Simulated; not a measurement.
# CCl2F2: one candidate structure, part 3 of 4

Aim: relax CCl2F2 from this start, Mn2ZnAs2 type (P-3m1, No. 164), and see where it ends.

DFT PBE, scalar-relativistic, plane waves, PAW.

### 4 The relaxation (candidate A)

input.yaml reads:

```yaml
crystal:
  lattice:
    - [2.8338654606, 0.0, 0.0]
    - [-1.4169327303, 2.4541994798, 0.0]
    - [0.0, 0.0, 13.043428515]
  atoms:
    - { symbol: C, position: [0.0, 0.0, 0.0] }
    - { symbol: Cl, position: [0.3333333333, 0.6666666667, 0.3486110591] }
    - { symbol: Cl, position: [0.6666666667, 0.3333333333, 0.6513889409] }
    - { symbol: F, position: [0.3333333333, 0.6666666667, 0.9171926079] }
    - { symbol: F, position: [0.6666666667, 0.3333333333, 0.0828073921] }
basis:
  ecutwfc: 420
kpoints:
  mp_grid: { grid: [18, 18, 4] }
hamiltonian:
  xc: pbe
scf:
  occupations: { method: gaussian, width: 0.1 }
output:
  forces: true
  stress: true
  eigenvalues: true
relax:
  adjacent_minimum: "off"
  f_tol: 0.01
  max_steps: 80
  cell: { stress_tol: 0.05 }
```

Launch:

```console
$ dft run input.yaml --threads 1 --pin off --max-ram 2560MiB --backend cpu --events-out ev --progress --plain --runs-dir out
```

Standard output:

```text
Warning: RAYON_NUM_THREADS=1 ignored (pool sized by the plan → 1); use --threads N
Engine: dft, aarch64-unknown-linux-gnu
Pseudopotentials: kind: paw
Pseudopotential: C, paw, valence charge 4, recommended cutoff 420 eV (normal), C.paw
Pseudopotential: Cl, paw, valence charge 7, recommended cutoff 420 eV (normal), Cl.paw
Pseudopotential: F, paw, valence charge 7, recommended cutoff 420 eV (normal), F.paw
Functional definition: PBE
  parameter kappa = 0.804
  parameter beta = 0.06672455060314922
  exchange = pbe_x(kappa = kappa, mu = beta*pi^2/3)
  correlation = pbe_c(beta = beta)
Crystal: 5 atoms, lattice volume = 90.715 Å³
Basis set: ecut = 420 eV, 1783 PW (Γ), exchange–correlation on 40×40×180 points (8 copies of the dense FFT grid, shifted against one another)
Bands: 21, of which v1, the nominal top of the filled ones, is band 16 counted from 1 (15 counted from 0)
Symmetry: 12 space group operations
Space group: P-3m1 (ITA 164), of the structure as read, at distance tolerance 4.5e-5 Å
k-points: 138 of 1296
Non-local potential: C, projectors of the file, l = 0: 2, l = 1: 2, l = 2: 1
Non-local potential: Cl, projectors of the file, l = 0: 2, l = 1: 2, l = 2: 2
Non-local potential: F, projectors of the file, l = 0: 2, l = 1: 2, l = 2: 1
PAW form: soft (Blöchl's): semilocal exchange-correlation on the pseudo side does not see the compensation charge
PAW one-centre angular grid: C, 110 points (default); XC on 64 Gauss nodes
PAW one-centre angular grid: Cl, 110 points (default); XC on 64 Gauss nodes
PAW one-centre angular grid: F, 110 points (default); XC on 64 Gauss nodes
Initial density: superposition of atomic densities (neutral atoms: chi_scale 0, normalization atom), corrected by the library's trained network
Initial wavefunctions: pseudopotential atomic-orbital guess
Functional: x = pbe(κ = 0.804, μ = 0.2195149727645171), c = pbe(β = 0.06672455060314922)
SCF iter   1: F=—  HF=-4017.723769 eV  |F-HF|=—  |Δ(HF+E_count)|=         —  Δρ=3.82e-3  dr2=8.62e-3  ethr=1.77e-3  ⟨swp⟩=6.0  Hψ=14604  notcnv=0
preconditioner: auto → LDOS  [metal: Δε(μ)=0.019 eV  Ē_g=10.963 eV  σ=0.100 eV  W_gap=0.11  n_scr=8 (ndim 8)  ℏωp=22.1 eV  f_vac=0.181  D(μ)=3.34/eV (n_scr^D=16)  β→1.0]
SCF iter   2: F=—  HF=-4017.722960 eV  |F-HF|=—  |Δ(HF+E_count)|=   8.09e-4  Δρ=2.98e-3  dr2=5.30e-3  ethr=2.69e-5  ⟨swp⟩=2.0  Hψ=6371  notcnv=0
SCF iter   3: F=—  HF=-4017.724669 eV  |F-HF|=—  |Δ(HF+E_count)|=   1.71e-3  Δρ=4.21e-3  dr2=1.46e-2  ethr=1.66e-5  ⟨swp⟩=2.0  Hψ=5519  notcnv=0  recentre
SCF iter   4: F=—  HF=-4017.721858 eV  |F-HF|=—  |Δ(HF+E_count)|=   2.81e-3  Δρ=6.15e-4  dr2=2.85e-4  ethr=1.66e-5  ⟨swp⟩=2.0  Hψ=5131  notcnv=0
SCF iter   5: F=—  HF=-4017.721826 eV  |F-HF|=—  |Δ(HF+E_count)|=   3.21e-5  Δρ=8.49e-5  dr2=4.73e-6  ethr=8.90e-7  ⟨swp⟩=2.4  Hψ=4003  notcnv=0
SCF iter   6: F=—  HF=-4017.721792 eV  |F-HF|=—  |Δ(HF+E_count)|=   3.32e-5  Δρ=1.73e-5  dr2=2.14e-7  ethr=1.48e-8  ⟨swp⟩=2.3  Hψ=4720  notcnv=0
SCF iter   7: F=-4017.721793 eV  HF=-4017.721793 eV  |F-HF|=7.51e-9  |Δ(HF+E_count)|=   2.97e-7  Δρ=2.92e-6  dr2=3.69e-9  ethr=3.13e-10  ⟨swp⟩=6.2  Hψ=11664  notcnv=0
SCF 1 converged in 7 iterations: F = -4017.721793 eV  dr2 = 3.69e-9
relax step   1: F+E_penalty+E_count = -4017.72179266 eV  Δ(F+E_penalty+E_count) = +0.000e0 eV  max|allowed force component| = 1.306e-2 eV/Å  Δτ_max = 0.0000 Å  P = +0.015 GPa  Ω = 90.715 Å³  (7 SCF iters, dr2 threshold 1.00e-7 eV, accepted)
Crystal: 5 atoms, lattice volume = 91.455 Å³
Basis set: ecut = 420 eV, 1785 PW (Γ), exchange–correlation on 40×40×180 points (8 copies of the dense FFT grid, shifted against one another)
Initial density: handed on by an earlier stage of this run
Initial wavefunctions: those handed on with the density
iter 1 solved again at ethr=2.27e-6 eV; its pass at ethr=3.10e-3 eV (dr2=7.28e-4 eV) is discarded
SCF iter   1: F=—  HF=-4017.722375 eV  |F-HF|=—  |Δ(HF+E_count)|=         —  Δρ=1.05e-3  dr2=7.21e-4  ethr=2.27e-6  ⟨swp⟩=2.0  Hψ=16475  notcnv=0
preconditioner: auto → LDOS  [metal: Δε(μ)=0.017 eV  Ē_g=10.968 eV  σ=0.100 eV  W_gap=0.10  n_scr=8 (ndim 8)  ℏωp=22.0 eV  f_vac=0.194  D(μ)=3.34/eV (n_scr^D=16)  β→1.0]
SCF iter   2: F=—  HF=-4017.722361 eV  |F-HF|=—  |Δ(HF+E_count)|=   1.32e-5  Δρ=1.19e-3  dr2=1.14e-3  ethr=2.25e-6  ⟨swp⟩=2.0  Hψ=5102  notcnv=0
SCF iter   3: F=—  HF=-4017.722224 eV  |F-HF|=—  |Δ(HF+E_count)|=   1.37e-4  Δρ=7.28e-4  dr2=4.67e-4  ethr=2.25e-6  ⟨swp⟩=2.0  Hψ=4909  notcnv=0
SCF iter   4: F=—  HF=-4017.722146 eV  |F-HF|=—  |Δ(HF+E_count)|=   7.84e-5  Δρ=2.28e-4  dr2=4.26e-5  ethr=1.46e-6  ⟨swp⟩=1.0  Hψ=2898  notcnv=0
SCF iter   5: F=—  HF=-4017.722080 eV  |F-HF|=—  |Δ(HF+E_count)|=   6.56e-5  Δρ=4.46e-5  dr2=1.56e-6  ethr=1.33e-7  ⟨swp⟩=1.8  Hψ=3037  notcnv=0
SCF iter   6: F=-4017.722080 eV  HF=-4017.722080 eV  |F-HF|=2.95e-10  |Δ(HF+E_count)|=   3.03e-8  Δρ=5.23e-6  dr2=2.74e-8  ethr=6.61e-10  ⟨swp⟩=3.0  Hψ=11434  notcnv=0
SCF 2 converged in 6 iterations: F = -4017.722080 eV  dr2 = 2.74e-8
relax step   2: F+E_penalty+E_count = -4017.72208008 eV  Δ(F+E_penalty+E_count) = -2.874e-4 eV  max|allowed force component| = 1.567e-3 eV/Å  Δτ_max = 0.0102 Å  P = +0.041 GPa  Ω = 91.455 Å³  energy of the carried Pulay correction = -1.263e-3 eV  (6 SCF iters, dr2 threshold 2.12e-7 eV, accepted)
Crystal: 5 atoms, lattice volume = 92.744 Å³
Basis set: ecut = 420 eV, 1833 PW (Γ), exchange–correlation on 40×40×180 points (8 copies of the dense FFT grid, shifted against one another)
iter 1 solved again at ethr=3.68e-6 eV; its pass at ethr=3.10e-3 eV (dr2=1.18e-3 eV) is discarded
SCF iter   1: F=—  HF=-4017.721198 eV  |F-HF|=—  |Δ(HF+E_count)|=         —  Δρ=1.37e-3  dr2=1.22e-3  ethr=3.68e-6  ⟨swp⟩=2.1  Hψ=17194  notcnv=0
preconditioner: auto → LDOS  [metal: Δε(μ)=0.015 eV  Ē_g=10.970 eV  σ=0.100 eV  W_gap=0.08  n_scr=8 (ndim 8)  ℏωp=21.8 eV  f_vac=0.205  D(μ)=3.33/eV (n_scr^D=10)  β→1.0]
SCF iter   2: F=—  HF=-4017.721467 eV  |F-HF|=—  |Δ(HF+E_count)|=   2.69e-4  Δρ=1.91e-3  dr2=3.09e-3  ethr=3.68e-6  ⟨swp⟩=2.0  Hψ=5102  notcnv=0  recentre
SCF iter   3: F=—  HF=-4017.720998 eV  |F-HF|=—  |Δ(HF+E_count)|=   4.69e-4  Δρ=1.05e-3  dr2=8.32e-4  ethr=3.68e-6  ⟨swp⟩=2.0  Hψ=5102  notcnv=0
SCF iter   4: F=—  HF=-4017.720831 eV  |F-HF|=—  |Δ(HF+E_count)|=   1.67e-4  Δρ=1.27e-4  dr2=7.80e-6  ethr=2.60e-6  ⟨swp⟩=2.1  Hψ=3848  notcnv=0
SCF iter   5: F=—  HF=-4017.720812 eV  |F-HF|=—  |Δ(HF+E_count)|=   1.93e-5  Δρ=2.49e-5  dr2=3.28e-7  ethr=2.44e-8  ⟨swp⟩=2.3  Hψ=4662  notcnv=0
SCF iter   6: F=-4017.720812 eV  HF=-4017.720812 eV  |F-HF|=2.21e-8  |Δ(HF+E_count)|=   3.86e-7  Δρ=5.69e-6  dr2=2.27e-8  ethr=3.38e-10  ⟨swp⟩=6.0  Hψ=12805  notcnv=0
SCF 3 converged in 6 iterations: F = -4017.720812 eV  dr2 = 2.27e-8
relax step   3: F+E_penalty+E_count = -4017.72081204 eV  Δ(F+E_penalty+E_count) = +1.268e-3 eV  max|allowed force component| = 7.081e-3 eV/Å  Δτ_max = 0.0160 Å  P = +0.016 GPa  Ω = 92.744 Å³  energy of the carried Pulay correction = -3.438e-3 eV  (6 SCF iters, dr2 threshold 1.08e-7 eV, accepted)
[... from here on, the SCF cycles and remarks between the steps are left out ...]
relax step   4: F+E_penalty+E_count = -4017.72586524 eV  Δ(F+E_penalty+E_count) = -5.053e-3 eV  max|allowed force component| = 5.994e-3 eV/Å  Δτ_max = 0.0000 Å  P = +0.119 GPa  Ω = 92.744 Å³  stress off target by 2.37e-1 GPa  SCF on the basis re-selected at this cell (its energy is not comparable with the rows above)  (7 SCF iters)
relax step   5: F+E_penalty+E_count = -4017.72463397 eV  Δ(F+E_penalty+E_count) = +1.231e-3 eV  max|allowed force component| = 4.053e-3 eV/Å  Δτ_max = 0.0184 Å  P = +0.067 GPa  Ω = 94.065 Å³  energy of the carried Pulay correction = -2.460e-3 eV  (7 SCF iters, dr2 threshold 1.41e-7 eV, accepted)
relax step   6: F+E_penalty+E_count = -4017.72321537 eV  Δ(F+E_penalty+E_count) = +1.419e-3 eV  max|allowed force component| = 2.265e-3 eV/Å  Δτ_max = 0.0081 Å  P = +0.002 GPa  Ω = 94.859 Å³  energy of the carried Pulay correction = -4.050e-3 eV  (6 SCF iters, dr2 threshold 2.12e-8 eV, accepted)
relax step   7: F+E_penalty+E_count = -4017.72805622 eV  Δ(F+E_penalty+E_count) = -4.841e-3 eV  max|allowed force component| = 1.567e-3 eV/Å  Δτ_max = 0.0000 Å  P = +0.046 GPa  Ω = 94.859 Å³  stress off target by 1.29e-1 GPa  SCF on the basis re-selected at this cell (its energy is not comparable with the rows above)  (7 SCF iters)
relax step   8: F+E_penalty+E_count = -4017.72667802 eV  Δ(F+E_penalty+E_count) = +1.378e-3 eV  max|allowed force component| = 7.861e-3 eV/Å  Δτ_max = 0.0118 Å  P = +0.036 GPa  Ω = 95.913 Å³  energy of the carried Pulay correction = -1.906e-3 eV  (6 SCF iters, dr2 threshold 4.17e-8 eV, accepted)
relax step   9: F+E_penalty+E_count = -4017.72585792 eV  Δ(F+E_penalty+E_count) = +8.201e-4 eV  max|allowed force component| = 1.788e-3 eV/Å  Δτ_max = 0.0056 Å  P = -0.007 GPa  Ω = 96.365 Å³  energy of the carried Pulay correction = -2.781e-3 eV  (7 SCF iters, dr2 threshold 1.02e-8 eV, accepted)
relax step  10: F+E_penalty+E_count = -4017.72895588 eV  Δ(F+E_penalty+E_count) = -3.098e-3 eV  max|allowed force component| = 2.183e-3 eV/Å  Δτ_max = 0.0000 Å  P = +0.012 GPa  Ω = 96.365 Å³  stress off target by 6.52e-2 GPa  SCF on the basis re-selected at this cell (its energy is not comparable with the rows above)  (7 SCF iters)
relax step  11: F+E_penalty+E_count = -4017.72774488 eV  Δ(F+E_penalty+E_count) = +1.211e-3 eV  max|allowed force component| = 2.789e-3 eV/Å  Δτ_max = 0.0090 Å  P = +0.012 GPa  Ω = 97.182 Å³  energy of the carried Pulay correction = -1.437e-3 eV  (6 SCF iters, dr2 threshold 1.06e-8 eV, accepted)
relax step  12: F+E_penalty+E_count = -4017.72742880 eV  Δ(F+E_penalty+E_count) = +3.161e-4 eV  max|allowed force component| = 1.919e-4 eV/Å  Δτ_max = 0.0016 Å  P = +0.001 GPa  Ω = 97.358 Å³  energy of the carried Pulay correction = -1.761e-3 eV  (7 SCF iters, accepted)
iter 1 solved again at ethr=6.59e-8 eV; its pass at ethr=3.10e-3 eV (dr2=2.11e-5 eV) is discarded
SCF iter   1: F=—  HF=-4017.729382 eV  |F-HF|=—  |Δ(HF+E_count)|=         —  Δρ=8.91e-5  dr2=1.07e-6  ethr=6.59e-8  ⟨swp⟩=3.5  Hψ=22815  notcnv=0
preconditioner: auto → LDOS  [metal: Δε(μ)=0.007 eV  Ē_g=10.944 eV  σ=0.100 eV  W_gap=0.04  n_scr=10 (ndim 8)  ℏωp=21.3 eV  f_vac=0.240  D(μ)=3.34/eV (n_scr^D=10)  β→1.0]
SCF iter   2: F=—  HF=-4017.729341 eV  |F-HF|=—  |Δ(HF+E_count)|=   4.09e-5  Δρ=7.07e-5  dr2=3.24e-6  ethr=3.34e-9  ⟨swp⟩=2.0  Hψ=4988  notcnv=0
SCF iter   3: F=—  HF=-4017.729341 eV  |F-HF|=—  |Δ(HF+E_count)|=   2.85e-7  Δρ=7.27e-5  dr2=5.10e-6  ethr=3.34e-9  ⟨swp⟩=2.0  Hψ=4855  notcnv=0
SCF iter   4: F=—  HF=-4017.729340 eV  |F-HF|=—  |Δ(HF+E_count)|=   8.96e-7  Δρ=2.35e-5  dr2=4.48e-7  ethr=3.34e-9  ⟨swp⟩=2.0  Hψ=3941  notcnv=0
SCF iter   5: F=—  HF=-4017.729340 eV  |F-HF|=—  |Δ(HF+E_count)|=   8.56e-8  Δρ=4.37e-6  dr2=1.65e-8  ethr=1.40e-9  ⟨swp⟩=1.7  Hψ=3312  notcnv=0
SCF iter   6: F=—  HF=-4017.729340 eV  |F-HF|=—  |Δ(HF+E_count)|=   3.08e-9  Δρ=4.45e-7  dr2=1.61e-10  ethr=5.15e-11  ⟨swp⟩=2.1  Hψ=3786  notcnv=0
SCF iter   7: F=-4017.729340 eV  HF=-4017.729340 eV  |F-HF|=1.82e-12  |Δ(HF+E_count)|=  2.14e-11  Δρ=6.05e-8  dr2=2.58e-12  ethr=1.00e-12  ⟨swp⟩=4.6  Hψ=9879  notcnv=0
SCF 13 converged in 7 iterations: F = -4017.729340 eV  dr2 = 2.58e-12
relax step  13: F+E_penalty+E_count = -4017.72934034 eV  Δ(F+E_penalty+E_count) = -1.912e-3 eV  max|allowed force component| = 1.002e-4 eV/Å  Δτ_max = 0.0000 Å  P = +0.012 GPa  Ω = 97.358 Å³  stress off target by 4.51e-2 GPa  SCF on the basis re-selected at this cell (its energy is not comparable with the rows above)  (7 SCF iters)
basis re-selected at this cell: Δ(F+E_penalty+E_count) = -1.912e-3 eV, ΔP = +0.011 GPa vs the last step (what re-selecting the basis moved, of the pressure what is left beyond the Pulay correction that the steps carried, after the strain that the cell walked since its last selection, with what the two solves' SCF thresholds leave and, on support functions, any second-order correction that the steps lacked; it is no measure of the basis error at this ecutwfc). This SCF's stress stands 4.51e-2 GPa from its target on what of the cell is left free (relax.cell.stress_tol is 5.00e-2 GPa) and its largest allowed force component is 1.00e-4 eV/Å (relax.f_tol is 1.00e-2 eV/Å): within both
SCF converged after 7 iterations
Free energy (F): -4017.729340 eV
Harris-Foulkes:  -4017.729340 eV  (|F-HF|=1.82e-12)
Internal energy: -4017.712652 eV  (E = F + TS)
E sigma→0 (E₀):  -4017.720996 eV
Entropy (-TS):   -0.016689 eV (-3.338 meV/atom)
Fermi energy:    0.550980 eV
--- Per-component energies (eV) ---
  E_band       = -220.802568
  E_kinetic    = 791.324704
  E_local      = -3529.772175  (includes V_loc(G=0)·N_el)
  E_nonlocal   = 234.869341
  E_hartree    = 1451.819768
  E_xc         = -413.120394
  E_vxc        = -496.350209  (∫ρ·V_xc dr)
  E_paw        = -1812.300413  (= ΣΔE_a)
  E_vpaw       = -124.517909  (= ΣTr[D̂ρ^β])
  E_aug_tail   = 0.004208  (compensation charges beyond the density's cutoff)
  E_ewald      = -740.537691
  E_smearing   = -0.016689  (= −TS)
  E_closure    = -0.000000  (closes the sum)
  Σ components = -4017.729340   (vs F -4017.729340, Δ=0.00e0)
--- Forces (eV/Å), atoms counted from 1 ---
  atom   1  C      0.00000000    -0.00000000     0.00000000
  atom   2  Cl     0.00000000    -0.00000000    -0.00006055
  atom   3  Cl    -0.00000000     0.00000000     0.00006055
  atom   4  F     -0.00000000     0.00000000     0.00010025
  atom   5  F      0.00000000    -0.00000000    -0.00010025
  max |Σ_I F_I| component: 4.63e-17 eV/Å
--- Stress (GPa, compression-positive) ---
       -0.004672       0.000000      -0.000000
        0.000000      -0.004672      -0.000000
       -0.000000      -0.000000       0.045103
  P = ⅓ Tr σ = 0.0119 GPa (0.119 kbar)
--- Band table (eV; the first three rows and the last of 138) ---
  k-point 0: bands = ["-23.3482", "-22.4329", "-14.9148", "-14.8969", "-9.1831", "-3.2831", "-3.2814", "-3.2814", "-3.0023", "-3.0023", "-2.4299", "-2.0863", "-1.4907", "1.3724", "2.0155", "2.0155", "2.0178", "2.0178", "3.1098", "3.1098", "7.2972"]
  k-point 1: bands = ["-23.3482", "-22.4329", "-14.9148", "-14.8969", "-9.1831", "-3.2853", "-3.2812", "-3.2812", "-3.0023", "-3.0023", "-2.4066", "-2.1164", "-1.4813", "1.3717", "2.0155", "2.0155", "2.0179", "2.0179", "3.1099", "3.1099", "7.3146"]
  k-point 2: bands = ["-23.3482", "-22.4329", "-14.9148", "-14.8969", "-9.1831", "-3.2879", "-3.2813", "-3.2813", "-3.0023", "-3.0023", "-2.3781", "-2.1512", "-1.4722", "1.3711", "2.0155", "2.0155", "2.0179", "2.0179", "3.1097", "3.1097", "7.3330"]
  k-point 137: bands = ["-22.2130", "-22.2130", "-12.4548", "-12.4548", "-9.7491", "-5.8866", "-5.8866", "-5.2593", "-3.1834", "-3.1834", "-2.8917", "-2.8779", "-2.8779", "-2.8693", "-0.4693", "-0.0980", "-0.0980", "3.4625", "3.4625", "3.9139", "11.0514"]
--- Relaxed structure (9 steps of the walk, 9 accepted, 4 SCFs on fresh bases) ---
  F+E_penalty+E_count = -4017.72934034 eV   max|allowed force component| = 1.002e-4 eV/Å   (the final SCF, on the basis selected at the relaxed cell)
  cell:  # Å, volume = 97.3585 Å³
    - [2.8304316512801355, 2.7532591314262842e-33, 1.565231460548259e-17]
    - [-1.4152158256400678, 2.4512257136841344, -7.826157302741293e-18]
    - [7.204288611751228e-17, -1.4536013331342377e-32, 14.03259024951601]
  atoms:
    - { symbol: C, position: [-8.249724741282278e-35, -1.0201733593041627e-33, 4.3223691458431125e-20] }
    - { symbol: Cl, position: [0.3333333333333333, 0.6666666666666666, 0.3463628000607275] }
    - { symbol: Cl, position: [0.6666666666666666, 0.3333333333333333, 0.6536371999392726] }
    - { symbol: F, position: [0.3333333333333333, 0.6666666666666666, 0.9229382088596585] }
    - { symbol: F, position: [0.6666666666666666, 0.3333333333333333, 0.07706179114034158] }
```

It took 3.2 min on 1 thread of Arm Neoverse V2, shared host; peak memory 0.52 GiB.

Step by step:

| step | E - E(step 1) (eV/cell) | largest force component (eV/Å) | pressure (GPa) | volume (Å³) |
| --- | --- | --- | --- | --- |
| 1 | 0.0000 | 0.0131 | 0.01 | 90.72 |
| 2 | -0.0003 | 0.0016 | 0.04 | 91.46 |
| 3 | 0.0010 | 0.0071 | 0.02 | 92.74 |
| 4 | -0.0041 | 0.0060 | 0.12 | 92.74 |
| 5 | -0.0028 | 0.0041 | 0.07 | 94.07 |
| 6 | -0.0014 | 0.0023 | 0.00 | 94.86 |
| 7 | -0.0063 | 0.0016 | 0.05 | 94.86 |
| 8 | -0.0049 | 0.0079 | 0.04 | 95.91 |
| 9 | -0.0041 | 0.0018 | -0.01 | 96.37 |
| 10 | -0.0072 | 0.0022 | 0.01 | 96.37 |
| 11 | -0.0060 | 0.0028 | 0.01 | 97.18 |
| 12 | -0.0056 | 0.0002 | 0.00 | 97.36 |
| 13 | -0.0075 | 0.0001 | 0.01 | 97.36 |

Step 1 is the start. Steps 4, 7, 10, 13 each repeat the geometry before them on a plane-wave basis chosen anew, so the energy can jump there without any move. The walk judges its steps with a correction for the finite basis (Pulay term) that this column leaves out, so accepted steps can climb here and lower ones be refused.

|  | before | after | change |
| --- | --- | --- | --- |
| a (Å) | 2.834 | 2.830 | -0.1 % |
| b (Å) | 2.834 | 2.830 | -0.1 % |
| c (Å) | 13.043 | 14.033 | +7.6 % |
| volume (Å³/atom) | 18.14 | 19.47 | +7.3 % |
| shortest distance (Å) | 1.960 | 1.960 | 0.0 % |
| space group (0.01 Å) | P-3m1 | P-3m1 | same |

Forces and stress were held to the start's 12 operations: a distortion of lower symmetry was not tested.

[end of part 3 of 4]
